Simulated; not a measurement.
# TiW2N3: what a guessed cell relaxes into, part 3 of 3

Where does this trial cell of TiW2N3 go when cell and atoms are let free?

DFT PBE, scalar-relativistic, plane waves, PAW. Earlier steps stand in the parts before.

## (4) Final relaxation

The end of the coarse run is made exact in the group found at a tolerance of 0.06 Å and reduced to its primitive cell. The moments had died out, so spin is switched off.

The input, input.yaml:

```yaml
crystal:
  lattice:
    - [2.9671613311, 0.0, 0.0]
    - [-1.4835806655, 2.5696370898, 0.0]
    - [0.0, 0.0, 7.8879634921]
  atoms:
    - { symbol: Ti, position: [0.0, 0.0, 0.5] }
    - { symbol: W, position: [0.6666666667, 0.3333333333, 0.8158810893] }
    - { symbol: W, position: [0.3333333333, 0.6666666667, 0.1841189107] }
    - { symbol: "N", position: [0.3333333333, 0.6666666667, 0.6527485371] }
    - { symbol: "N", position: [0.6666666667, 0.3333333333, 0.3472514629] }
    - { symbol: "N", position: [0.0, 0.0, 0.0] }
basis:
  ecutwfc: 420
kpoints:
  mp_grid: { grid: [12, 12, 6] }
hamiltonian:
  xc: pbe
scf:
  occupations: { method: gaussian, width: 0.1 }
output:
  forces: true
  stress: true
  eigenvalues: true
relax:
  adjacent_minimum: "off"
  f_tol: 0.01
  max_steps: 80
  cell: { stress_tol: 0.05 }
```

Started as:

```sh
> dft run input.yaml --threads 1 --pin off --max-ram 2560MiB --backend cpu --events-out ev --progress --plain --runs-dir out
```

The log of the run:

```text
Warning: RAYON_NUM_THREADS=1 ignored (pool sized by the plan → 1); use --threads N
Engine: dft, x86_64-unknown-linux-gnu
Pseudopotentials: kind: paw
Pseudopotential: Ti, paw, valence charge 12, recommended cutoff 420 eV (normal), Ti.paw
Pseudopotential: W, paw, valence charge 14, recommended cutoff 420 eV (normal), W.paw
Pseudopotential: N, paw, valence charge 5, recommended cutoff 420 eV (normal), N.paw
Functional definition: PBE
  parameter kappa = 0.804
  parameter beta = 0.06672455060314922
  exchange = pbe_x(kappa = kappa, mu = beta*pi^2/3)
  correlation = pbe_c(beta = beta)
Crystal: 6 atoms, lattice volume = 60.142 Å³
Basis set: ecut = 420 eV, 1155 PW (Γ), exchange–correlation on 40×40×108 points (8 copies of the dense FFT grid, shifted against one another)
Bands: 34, of which v1, the nominal top of the filled ones, is band 28 counted from 1 (27 counted from 0)
Symmetry: 12 space group operations
Space group: P-3m1 (ITA 164), of the structure as read, at distance tolerance 3.9e-5 Å
k-points: 100 of 864
Non-local potential: Ti, projectors of the file, l = 0: 3, l = 1: 2, l = 2: 3, l = 3: 1
Non-local potential: W, projectors of the file, l = 0: 3, l = 1: 2, l = 2: 2, l = 3: 1
Non-local potential: N, projectors of the file, l = 0: 2, l = 1: 2, l = 2: 1
PAW form: soft (Blöchl's): semilocal exchange-correlation on the pseudo side does not see the compensation charge
PAW one-centre angular grid: Ti, 590 points (default); XC on 64 Gauss nodes
PAW one-centre angular grid: W, 590 points (default); XC on 64 Gauss nodes
PAW one-centre angular grid: N, 110 points (default); XC on 64 Gauss nodes
Initial density: superposition of atomic densities (neutral atoms: chi_scale 0, normalization atom), corrected by the library's trained network
Initial wavefunctions: pseudopotential atomic-orbital guess
Functional: x = pbe(κ = 0.804, μ = 0.2195149727645171), c = pbe(β = 0.06672455060314922)
SCF iter   1: F=—  HF=-24424.283295 eV  |F-HF|=—  |Δ(HF+E_count)|=         —  Δρ=2.73e-2  dr2=1.95e0  ethr=1.77e-3  ⟨swp⟩=5.2  Hψ=13445  notcnv=0
preconditioner: auto → Kerker (q_TF=auto, 2.688 Å⁻¹)  [metal: Δε(μ)=0.015 eV  Ē_g=8.940 eV  σ=0.100 eV  W_gap=0.08  n_scr=24 (ndim 8)  ℏωp=26.7 eV  f_vac=0.000  D(μ)=2.43/eV (n_scr^D=24)]
SCF iter   2: F=—  HF=-24424.200768 eV  |F-HF|=—  |Δ(HF+E_count)|=   8.25e-2  Δρ=1.34e-2  dr2=5.94e-1  ethr=1.77e-3  ⟨swp⟩=2.0  Hψ=4658  notcnv=0  defer=101
SCF iter   3: F=—  HF=-24424.171768 eV  |F-HF|=—  |Δ(HF+E_count)|=   2.90e-2  Δρ=3.77e-3  dr2=8.24e-3  ethr=1.08e-3  ⟨swp⟩=2.0  Hψ=3845  notcnv=0  defer=109
SCF iter   4: F=—  HF=-24424.170650 eV  |F-HF|=—  |Δ(HF+E_count)|=   1.12e-3  Δρ=1.52e-3  dr2=7.20e-3  ethr=1.50e-5  ⟨swp⟩=2.0  Hψ=5640  notcnv=0  defer=111
SCF iter   5: F=—  HF=-24424.170314 eV  |F-HF|=—  |Δ(HF+E_count)|=   3.36e-4  Δρ=6.40e-4  dr2=2.03e-3  ethr=1.31e-5  ⟨swp⟩=1.0  Hψ=3288  notcnv=0  defer=111
SCF iter   6: F=—  HF=-24424.170195 eV  |F-HF|=—  |Δ(HF+E_count)|=   1.19e-4  Δρ=1.29e-4  dr2=5.65e-5  ethr=3.69e-6  ⟨swp⟩=1.2  Hψ=3328  notcnv=0  defer=111
SCF iter   7: F=—  HF=-24424.170190 eV  |F-HF|=—  |Δ(HF+E_count)|=   5.10e-6  Δρ=3.92e-5  dr2=3.49e-6  ethr=1.03e-7  ⟨swp⟩=2.0  Hψ=4353  notcnv=0  defer=114
SCF iter   8: F=—  HF=-24424.170190 eV  |F-HF|=—  |Δ(HF+E_count)|=   2.58e-7  Δρ=1.19e-5  dr2=1.72e-7  ethr=6.35e-9  ⟨swp⟩=2.0  Hψ=4476  notcnv=0  defer=114
SCF iter   9: F=-24424.170190 eV  HF=-24424.170190 eV  |F-HF|=8.35e-9  |Δ(HF+E_count)|=   1.02e-8  Δρ=2.45e-6  dr2=9.57e-9  ethr=1.82e-10  ⟨swp⟩=8.2  Hψ=12204  notcnv=0
SCF 1 converged in 9 iterations: F = -24424.170190 eV  dr2 = 9.57e-9
relax step   1: F+E_penalty+E_count = -24424.17018958 eV  Δ(F+E_penalty+E_count) = +0.000e0 eV  max|allowed force component| = 7.721e-2 eV/Å  Δτ_max = 0.0000 Å  P = -0.129 GPa  Ω = 60.142 Å³  (9 SCF iters, dr2 threshold 1.00e-7 eV, accepted)
Crystal: 6 atoms, lattice volume = 60.088 Å³
Initial density: handed on by an earlier stage of this run
Initial wavefunctions: those handed on with the density
iter 1 solved again at ethr=1.17e-6 eV; its pass at ethr=3.10e-3 eV (dr2=6.45e-4 eV) is discarded
SCF iter   1: F=—  HF=-24424.171154 eV  |F-HF|=—  |Δ(HF+E_count)|=         —  Δρ=7.46e-4  dr2=6.56e-4  ethr=1.17e-6  ⟨swp⟩=2.2  Hψ=17376  notcnv=0
preconditioner: auto → Kerker (q_TF=auto, 2.688 Å⁻¹)  [metal: Δε(μ)=0.012 eV  Ē_g=8.835 eV  σ=0.100 eV  W_gap=0.07  n_scr=24 (ndim 8)  ℏωp=26.7 eV  f_vac=0.000  D(μ)=3.13/eV (n_scr^D=36)]
SCF iter   2: F=—  HF=-24424.171101 eV  |F-HF|=—  |Δ(HF+E_count)|=   5.29e-5  Δρ=3.93e-4  dr2=2.26e-4  ethr=1.17e-6  ⟨swp⟩=1.0  Hψ=3400  notcnv=0
SCF iter   3: F=—  HF=-24424.171069 eV  |F-HF|=—  |Δ(HF+E_count)|=   3.15e-5  Δρ=1.07e-4  dr2=2.05e-5  ethr=4.10e-7  ⟨swp⟩=1.5  Hψ=3686  notcnv=0
SCF iter   4: F=—  HF=-24424.171066 eV  |F-HF|=—  |Δ(HF+E_count)|=   3.08e-6  Δρ=4.20e-5  dr2=2.26e-6  ethr=3.72e-8  ⟨swp⟩=2.0  Hψ=4553  notcnv=0
iter 5 did not close the SCF: its close was put off for the readings that it lacked (scf_convergence_deferred on its scf_iter line)
SCF iter   5: F=-24424.171066 eV  HF=-24424.171066 eV  |F-HF|=4.62e-8  |Δ(HF+E_count)|=   4.17e-7  Δρ=1.16e-5  dr2=8.71e-8  ethr=4.10e-9  ⟨swp⟩=2.0  Hψ=4831  notcnv=0
SCF iter   6: F=-24424.171066 eV  HF=-24424.171066 eV  |F-HF|=1.64e-8  |Δ(HF+E_count)|=   1.41e-8  Δρ=3.32e-6  dr2=1.94e-8  ethr=1.58e-10  ⟨swp⟩=2.2  Hψ=11800  notcnv=0
SCF 2 converged in 6 iterations: F = -24424.171066 eV  dr2 = 1.94e-8
relax step   2: F+E_penalty+E_count = -24424.17106566 eV  Δ(F+E_penalty+E_count) = -8.761e-4 eV  max|allowed force component| = 3.645e-2 eV/Å  Δτ_max = 0.0030 Å  P = +0.104 GPa  Ω = 60.088 Å³  energy of the carried Pulay correction = +1.683e-4 eV  (6 SCF iters, dr2 threshold 3.73e-7 eV, accepted)
Crystal: 6 atoms, lattice volume = 60.133 Å³
iter 1 solved again at ethr=4.96e-6 eV; its pass at ethr=3.10e-3 eV (dr2=2.73e-3 eV) is discarded
SCF iter   1: F=—  HF=-24424.171230 eV  |F-HF|=—  |Δ(HF+E_count)|=         —  Δρ=1.01e-3  dr2=2.65e-3  ethr=4.96e-6  ⟨swp⟩=2.1  Hψ=16110  notcnv=0
preconditioner: auto → Kerker (q_TF=auto, 2.688 Å⁻¹)  [metal: Δε(μ)=0.017 eV  Ē_g=8.831 eV  σ=0.100 eV  W_gap=0.10  n_scr=24 (ndim 8)  ℏωp=26.7 eV  f_vac=0.000  D(μ)=3.15/eV (n_scr^D=36)]
SCF iter   2: F=—  HF=-24424.171128 eV  |F-HF|=—  |Δ(HF+E_count)|=   1.02e-4  Δρ=5.18e-4  dr2=8.88e-4  ethr=4.83e-6  ⟨swp⟩=1.0  Hψ=3400  notcnv=0
SCF iter   3: F=—  HF=-24424.171069 eV  |F-HF|=—  |Δ(HF+E_count)|=   5.95e-5  Δρ=1.08e-4  dr2=4.00e-5  ethr=1.61e-6  ⟨swp⟩=1.1  Hψ=3420  notcnv=0
SCF iter   4: F=—  HF=-24424.171062 eV  |F-HF|=—  |Δ(HF+E_count)|=   6.31e-6  Δρ=5.41e-5  dr2=3.42e-6  ethr=7.27e-8  ⟨swp⟩=2.0  Hψ=4239  notcnv=0
SCF iter   5: F=—  HF=-24424.171061 eV  |F-HF|=—  |Δ(HF+E_count)|=   8.15e-7  Δρ=1.47e-5  dr2=2.11e-7  ethr=6.22e-9  ⟨swp⟩=2.0  Hψ=4884  notcnv=0
SCF iter   6: F=-24424.171061 eV  HF=-24424.171061 eV  |F-HF|=2.02e-8  |Δ(HF+E_count)|=   3.45e-8  Δρ=4.83e-6  dr2=2.66e-8  ethr=2.51e-10  ⟨swp⟩=5.2  Hψ=11845  notcnv=0
SCF 3 converged in 6 iterations: F = -24424.171061 eV  dr2 = 2.66e-8
relax step   3: F+E_penalty+E_count = -24424.17106133 eV  Δ(F+E_penalty+E_count) = +4.321e-6 eV  max|allowed force component| = 7.322e-3 eV/Å  Δτ_max = 0.0018 Å  P = -0.216 GPa  Ω = 60.133 Å³  energy of the carried Pulay correction = +2.915e-5 eV  (6 SCF iters, dr2 threshold 1.38e-7 eV, accepted)
Crystal: 6 atoms, lattice volume = 60.090 Å³
iter 1 solved again at ethr=6.49e-7 eV; its pass at ethr=3.10e-3 eV (dr2=3.57e-4 eV) is discarded
SCF iter   1: F=—  HF=-24424.171243 eV  |F-HF|=—  |Δ(HF+E_count)|=         —  Δρ=3.36e-4  dr2=3.44e-4  ethr=6.49e-7  ⟨swp⟩=1.0  Hψ=14277  notcnv=0
preconditioner: auto → Kerker (q_TF=auto, 2.688 Å⁻¹)  [metal: Δε(μ)=0.005 eV  Ē_g=8.834 eV  σ=0.100 eV  W_gap=0.03  n_scr=24 (ndim 8)  ℏωp=26.7 eV  f_vac=0.000  D(μ)=3.16/eV (n_scr^D=36)]
SCF iter   2: F=—  HF=-24424.171234 eV  |F-HF|=—  |Δ(HF+E_count)|=   8.89e-6  Δρ=1.67e-4  dr2=1.16e-4  ethr=6.25e-7  ⟨swp⟩=1.0  Hψ=3400  notcnv=0
SCF iter   3: F=—  HF=-24424.171224 eV  |F-HF|=—  |Δ(HF+E_count)|=   9.99e-6  Δρ=3.14e-5  dr2=4.32e-6  ethr=2.11e-7  ⟨swp⟩=1.1  Hψ=3430  notcnv=0
SCF iter   4: F=—  HF=-24424.171224 eV  |F-HF|=—  |Δ(HF+E_count)|=   4.09e-7  Δρ=1.45e-5  dr2=2.44e-7  ethr=7.85e-9  ⟨swp⟩=1.9  Hψ=3812  notcnv=0
iter 5 did not close the SCF: its close was put off for the readings that it lacked (scf_convergence_deferred on its scf_iter line)
SCF iter   5: F=-24424.171223 eV  HF=-24424.171224 eV  |F-HF|=2.27e-8  |Δ(HF+E_count)|=   5.73e-8  Δρ=4.62e-6  dr2=2.74e-8  ethr=4.44e-10  ⟨swp⟩=2.0  Hψ=4712  notcnv=0
SCF iter   6: F=-24424.171223 eV  HF=-24424.171223 eV  |F-HF|=1.03e-9  |Δ(HF+E_count)|=   4.60e-9  Δρ=1.57e-6  dr2=1.72e-9  ethr=4.98e-11  ⟨swp⟩=2.3  Hψ=11040  notcnv=0
SCF 4 converged in 6 iterations: F = -24424.171223 eV  dr2 = 1.72e-9
relax step   4: F+E_penalty+E_count = -24424.17122350 eV  Δ(F+E_penalty+E_count) = -1.622e-4 eV  max|allowed force component| = 1.788e-3 eV/Å  Δτ_max = 0.0002 Å  P = +0.030 GPa  Ω = 60.090 Å³  energy of the carried Pulay correction = +1.633e-4 eV  (6 SCF iters, dr2 threshold 1.44e-7 eV, accepted)
Initial wavefunctions: pseudopotential atomic-orbital guess (no wavefunctions were taken with the density)
iter 1 solved again at ethr=1.47e-7 eV; its pass at ethr=3.10e-3 eV (dr2=8.07e-5 eV) is discarded
SCF iter   1: F=—  HF=-24424.171075 eV  |F-HF|=—  |Δ(HF+E_count)|=         —  Δρ=5.11e-5  dr2=6.62e-8  ethr=1.47e-7  ⟨swp⟩=3.0  Hψ=21709  notcnv=0
SCF iter   2: F=—  HF=-24424.171077 eV  |F-HF|=—  |Δ(HF+E_count)|=   1.65e-6  Δρ=2.62e-5  dr2=1.71e-8  ethr=1.20e-10  ⟨swp⟩=3.0  Hψ=6639  notcnv=0
SCF iter   3: F=—  HF=-24424.171077 eV  |F-HF|=—  |Δ(HF+E_count)|=   8.60e-7  Δρ=1.82e-6  dr2=7.47e-10  ethr=3.10e-11  ⟨swp⟩=2.0  Hψ=4902  notcnv=0
SCF iter   4: F=—  HF=-24424.171077 eV  |F-HF|=—  |Δ(HF+E_count)|=   1.95e-9  Δρ=4.76e-7  dr2=1.71e-10  ethr=1.36e-12  ⟨swp⟩=2.3  Hψ=4542  notcnv=0
iter 5 did not close the SCF: its close was put off for the readings that it lacked (scf_convergence_deferred on its scf_iter line)
SCF iter   5: F=-24424.171077 eV  HF=-24424.171077 eV  |F-HF|=1.82e-11  |Δ(HF+E_count)|=  6.91e-11  Δρ=1.06e-7  dr2=3.11e-11  ethr=1.00e-12  ⟨swp⟩=1.0  Hψ=3400  notcnv=0
iter 6 did not close the SCF: its close was put off for the readings that it lacked (scf_convergence_deferred on its scf_iter line)
SCF iter   6: F=-24424.171077 eV  HF=-24424.171077 eV  |F-HF|=1.46e-11  |Δ(HF+E_count)|=  7.28e-12  Δρ=4.04e-8  dr2=9.32e-13  ethr=1.00e-12  ⟨swp⟩=1.0  Hψ=3400  notcnv=0
iter 7 did not close the SCF: its close was put off for the readings that it lacked (scf_convergence_deferred on its scf_iter line)
SCF iter   7: F=-24424.171077 eV  HF=-24424.171077 eV  |F-HF|=3.64e-12  |Δ(HF+E_count)|=  1.09e-11  Δρ=2.10e-8  dr2=3.81e-13  ethr=1.00e-12  ⟨swp⟩=1.0  Hψ=3400  notcnv=0
iter 8 did not close the SCF: its close was put off for the readings that it lacked (scf_convergence_deferred on its scf_iter line)
SCF iter   8: F=-24424.171077 eV  HF=-24424.171077 eV  |F-HF|=0.00e0  |Δ(HF+E_count)|=  3.64e-12  Δρ=5.54e-9  dr2=2.38e-14  ethr=1.00e-12  ⟨swp⟩=1.0  Hψ=3400  notcnv=0
SCF iter   9: F=-24424.171077 eV  HF=-24424.171077 eV  |F-HF|=7.28e-12  |Δ(HF+E_count)|=  3.64e-12  Δρ=2.20e-9  dr2=3.18e-15  ethr=1.00e-12  ⟨swp⟩=1.9  Hψ=7609  notcnv=0
SCF 5 converged in 9 iterations: F = -24424.171077 eV  dr2 = 3.18e-15
relax step   5: F+E_penalty+E_count = -24424.17107745 eV  Δ(F+E_penalty+E_count) = +1.460e-4 eV  max|allowed force component| = 1.720e-3 eV/Å  Δτ_max = 0.0000 Å  P = +0.027 GPa  Ω = 60.090 Å³  stress off target by 4.40e-2 GPa  SCF on the basis re-selected at this cell (its energy is not comparable with the rows above)  (9 SCF iters)
basis re-selected at this cell: Δ(F+E_penalty+E_count) = +1.460e-4 eV, ΔP = -0.004 GPa vs the last step (what re-selecting the basis moved, of the pressure what is left beyond the Pulay correction that the steps carried, after the strain that the cell walked since its last selection, with what the two solves' SCF thresholds leave and, on support functions, any second-order correction that the steps lacked; it is no measure of the basis error at this ecutwfc). This SCF's stress stands 4.40e-2 GPa from its target on what of the cell is left free (relax.cell.stress_tol is 5.00e-2 GPa) and its largest allowed force component is 1.72e-3 eV/Å (relax.f_tol is 1.00e-2 eV/Å): within both
SCF converged after 9 iterations
Free energy (F): -24424.171077 eV
Harris-Foulkes:  -24424.171077 eV  (|F-HF|=7.28e-12)
Internal energy: -24424.155273 eV  (E = F + TS)
E sigma→0 (E₀):  -24424.163175 eV
Entropy (-TS):   -0.015805 eV (-2.634 meV/atom)
Fermi energy:    20.923365 eV
--- Per-component energies (eV) ---
  E_band       = -180.657703
  E_kinetic    = 1575.989998
  E_local      = -2190.772145  (includes V_loc(G=0)·N_el)
  E_nonlocal   = 143.953857
  E_hartree    = 800.862151
  E_xc         = -815.036554
  E_vxc        = -833.664220  (∫ρ·V_xc dr)
  E_paw        = -18554.149814  (= ΣΔE_a)
  E_vpaw       = -477.889761  (= ΣTr[D̂ρ^β])
  E_aug_tail   = 0.000266  (compensation charges beyond the density's cutoff)
  E_ewald      = -5385.003031
  E_smearing   = -0.015805  (= −TS)
  E_closure    = 0.000000  (closes the sum)
  Σ components = -24424.171077   (vs F -24424.171077, Δ=0.00e0)
--- Forces (eV/Å), atoms counted from 1 ---
  atom   1  Ti     0.00000000    -0.00000000     0.00000000
  atom   2  W      0.00000000     0.00000000    -0.00171978
  atom   3  W     -0.00000000    -0.00000000     0.00171978
  atom   4  N     -0.00000000    -0.00000000    -0.00066869
  atom   5  N      0.00000000     0.00000000     0.00066869
  atom   6  N      0.00000000     0.00000000     0.00000000
  max |Σ_I F_I| component: 1.16e-17 eV/Å
--- Stress (GPa, compression-positive) ---
        0.018195       0.000000      -0.000000
        0.000000       0.018195       0.000000
       -0.000000       0.000000       0.044021
  P = ⅓ Tr σ = 0.0268 GPa (0.268 kbar)
--- Band table (eV; the first three rows and the last of 100) ---
  k-point 0: bands = ["-54.4213", "-54.4157", "-37.3068", "-18.9180", "-18.7767", "-18.3649", "-18.3649", "-18.3575", "-18.3575", "-13.7566", "-13.3307", "-13.3307", "2.4480", "4.0700", "4.4429", "12.0588", "12.1572", "14.6223", "14.6223", "14.9261", "14.9261", "17.2288", "17.9910", "18.0096", "18.0096", "19.0335", "19.0335", "20.4164", "20.5263", "20.5263", "20.6078", "20.6078", "21.4757", "21.4953"]
  k-point 1: bands = ["-54.4213", "-54.4157", "-37.3068", "-18.9203", "-18.7743", "-18.3649", "-18.3649", "-18.3574", "-18.3574", "-13.7568", "-13.3306", "-13.3306", "2.5103", "3.7700", "4.7030", "11.4776", "12.8711", "14.4705", "14.4705", "15.1660", "15.1660", "16.6777", "17.7074", "17.7074", "18.4334", "19.1986", "19.1986", "20.2362", "20.3738", "20.3738", "20.8773", "20.8773", "21.6040", "21.6040"]
  k-point 2: bands = ["-54.4213", "-54.4157", "-37.3068", "-18.9247", "-18.7696", "-18.3649", "-18.3649", "-18.3574", "-18.3574", "-13.7574", "-13.3307", "-13.3307", "2.6924", "3.3550", "4.9819", "11.0526", "13.6864", "14.3205", "14.3205", "15.5482", "15.5482", "15.8406", "17.1866", "17.1866", "18.9935", "19.4617", "19.4617", "19.8784", "20.0698", "20.0698", "21.4867", "21.4867", "21.8294", "21.8294"]
  k-point 99: bands = ["-54.3670", "-54.3670", "-37.2204", "-18.8536", "-18.8536", "-18.8513", "-18.8096", "-18.6895", "-18.6895", "-13.7097", "-13.7097", "-13.6204", "4.5364", "4.5364", "5.0648", "12.7980", "12.8974", "12.8974", "13.8534", "14.1755", "14.2345", "14.2345", "14.4602", "14.4602", "20.2306", "20.6527", "20.6527", "21.0683", "21.6426", "21.6426", "22.3721", "22.3721", "22.4185", "24.3752"]
--- Relaxed structure (4 steps of the walk, 4 accepted, 1 SCFs on fresh bases) ---
  F+E_penalty+E_count = -24424.17107745 eV   max|allowed force component| = 1.720e-3 eV/Å   (the final SCF, on the basis selected at the relaxed cell)
  cell:  # Å, volume = 60.0898 Å³
    - [2.96086824462681, -2.8806403623096663e-11, 1.2010200725784304e-19]
    - [-1.480434122288458, 2.5641871171198587, -1.3674704458256996e-30]
    - [3.1928167796755046e-19, 1.8433736271354013e-19, 7.914655344318422]
  atoms:
    - { symbol: Ti, position: [2.407412430484045e-35, 0.0, 0.5] }
    - { symbol: W, position: [0.6666666666666667, 0.3333333333333333, 0.8164711519196397] }
    - { symbol: W, position: [0.33333333333333337, 0.6666666666666666, 0.1835288480803603] }
    - { symbol: N, position: [0.33333333333333337, 0.6666666666666666, 0.652532891777194] }
    - { symbol: N, position: [0.6666666666666667, 0.3333333333333333, 0.34746710822280613] }
    - { symbol: N, position: [8.092771446068489e-36, -4.830728974729488e-36, 4.581673387862241e-21] }
```

Run time: 1.9 min. Hardware: 1 thread of Intel Xeon at 2.50GHz (Skylake/Cascade Lake), shared host; peak memory 0.49 GiB.

Step by step:

```csv
step,energy from step 1 (eV/cell),largest force component (eV/Å),pressure (GPa),volume (Å³)
1,0.0000,0.0772,-0.13,60.14
2,-0.0009,0.0365,0.10,60.09
3,-0.0009,0.0073,-0.22,60.13
4,-0.0010,0.0018,0.03,60.09
5,-0.0009,0.0017,0.03,60.09
```

Step 1 is the start. Step 5 repeats the geometry before it on a plane-wave basis chosen anew for that cell, so its energy need not be comparable with the rows above.

|  | before | after | change |
| --- | --- | --- | --- |
| a (Å) | 2.967 | 2.961 | -0.2 % |
| b (Å) | 2.967 | 2.961 | -0.2 % |
| c (Å) | 7.888 | 7.915 | +0.3 % |
| volume (Å³/atom) | 10.02 | 10.01 | -0.1 % |
| shortest distance (Å) | 2.094 | 2.093 | -0.1 % |
| space group (0.01 Å) | P-3m1 | P-3m1 | same |

Forces and stress were held to the start's 12 operations: a distortion of lower symmetry was not tested.

## (5) Changing settings: occupations.method fermi_dirac

The input, input.yaml:

```yaml
crystal:
  lattice:
    - [2.9608682446, 0.0, 0.0]
    - [-1.4804341223, 2.5641871171, 0.0]
    - [0.0, 0.0, 7.9146553443]
  atoms:
    - { symbol: Ti, position: [0.0, 0.0, 0.5] }
    - { symbol: W, position: [0.6666666667, 0.3333333333, 0.8164711519] }
    - { symbol: W, position: [0.3333333333, 0.6666666667, 0.1835288481] }
    - { symbol: "N", position: [0.3333333333, 0.6666666667, 0.6525328918] }
    - { symbol: "N", position: [0.6666666667, 0.3333333333, 0.3474671082] }
    - { symbol: "N", position: [0.0, 0.0, 0.0] }
basis:
  ecutwfc: 420
kpoints:
  mp_grid: { grid: [12, 12, 6] }
hamiltonian:
  xc: pbe
scf:
  occupations: { method: fermi_dirac, width: 0.1 }
output:
  forces: true
  eigenvalues: true
  stress: true
```

Started as:

```sh
> dft run input.yaml --threads 1 --pin off --max-ram 2560MiB --backend cpu --events-out ev --progress --plain --runs-dir out
```

The log of the run, shortened:

```text
Warning: RAYON_NUM_THREADS=1 ignored (pool sized by the plan → 1); use --threads N
[...]
Pseudopotentials: kind: paw
Pseudopotential: Ti, paw, valence charge 12, recommended cutoff 420 eV (normal), Ti.paw
Pseudopotential: W, paw, valence charge 14, recommended cutoff 420 eV (normal), W.paw
Pseudopotential: N, paw, valence charge 5, recommended cutoff 420 eV (normal), N.paw
Functional definition: PBE
[...]
Crystal: 6 atoms, lattice volume = 60.090 Å³
[...]
  atom   3  W     -0.00000000    -0.00000000    -0.01509774
  atom   4  N      0.00000000    -0.00000000     0.00644582
  atom   5  N      0.00000000     0.00000000    -0.00644582
  atom   6  N      0.00000000    -0.00000000     0.00000000
[...]
--- Stress (GPa, compression-positive) ---
       -0.009169       0.000000      -0.000000
        0.000000      -0.009169       0.000000
       -0.000000       0.000000       0.608360
  P = ⅓ Tr σ = 0.1967 GPa (1.967 kbar)
--- Band table (eV; the first three rows and the last of 100) ---
[...]
```

Run time: 23 s. Hardware: 1 thread of Intel Xeon at 2.50GHz (Skylake/Cascade Lake), shared host; peak memory 0.49 GiB.

```tsv
run	ending	energy change	pressure (GPa)	gap (eV)	force (eV/Å)	cycles	time
step 4	converged	0	0.0	0.00	0.00	-	1.9 min
variant	converged	-0.2 meV/atom (σ→0)	0.2	0.00	0.02	8	23 s
```

Changing the smearing hardly moves the energy: -0.2 meV/atom.

## (6) Outcome

What follows sums up all 3 parts. Changes of volume or cell count from the first structure of part 1.

```
                                                              quantity                                                                       value
                                symmetry at the end (tolerance 0.05 Å)                                                 space group P-3m1 (No. 164)
                                                     conventional cell  a = 2.961 Å, b = 2.961 Å, c = 7.915 Å, α = 90.00°, β = 90.00°, γ = 120.00°
                                                                volume                                                               10.01 Å³/atom
energy over the elements (uncorrected; H, N, O, F and Cl as molecules)                                                               -0.47 eV/atom
                                                       gap on the mesh                                                                none (metal)
```

In words: The space group P-3m1 (No. 164) is kept, and the volume per atom shrinks by 24.7 % from the first guess. A negative formation energy is needed for stability but isn't enough; other structures and compounds were not set against it here. No finished test with a distortion of lower symmetry is shown, so the end may be a saddle point. The runs treat W without spin-orbit coupling. A spin-polarised run here lost its starting moments, which speaks against magnetism, though one start doesn't rule it out. Other magnetic orders were not searched.
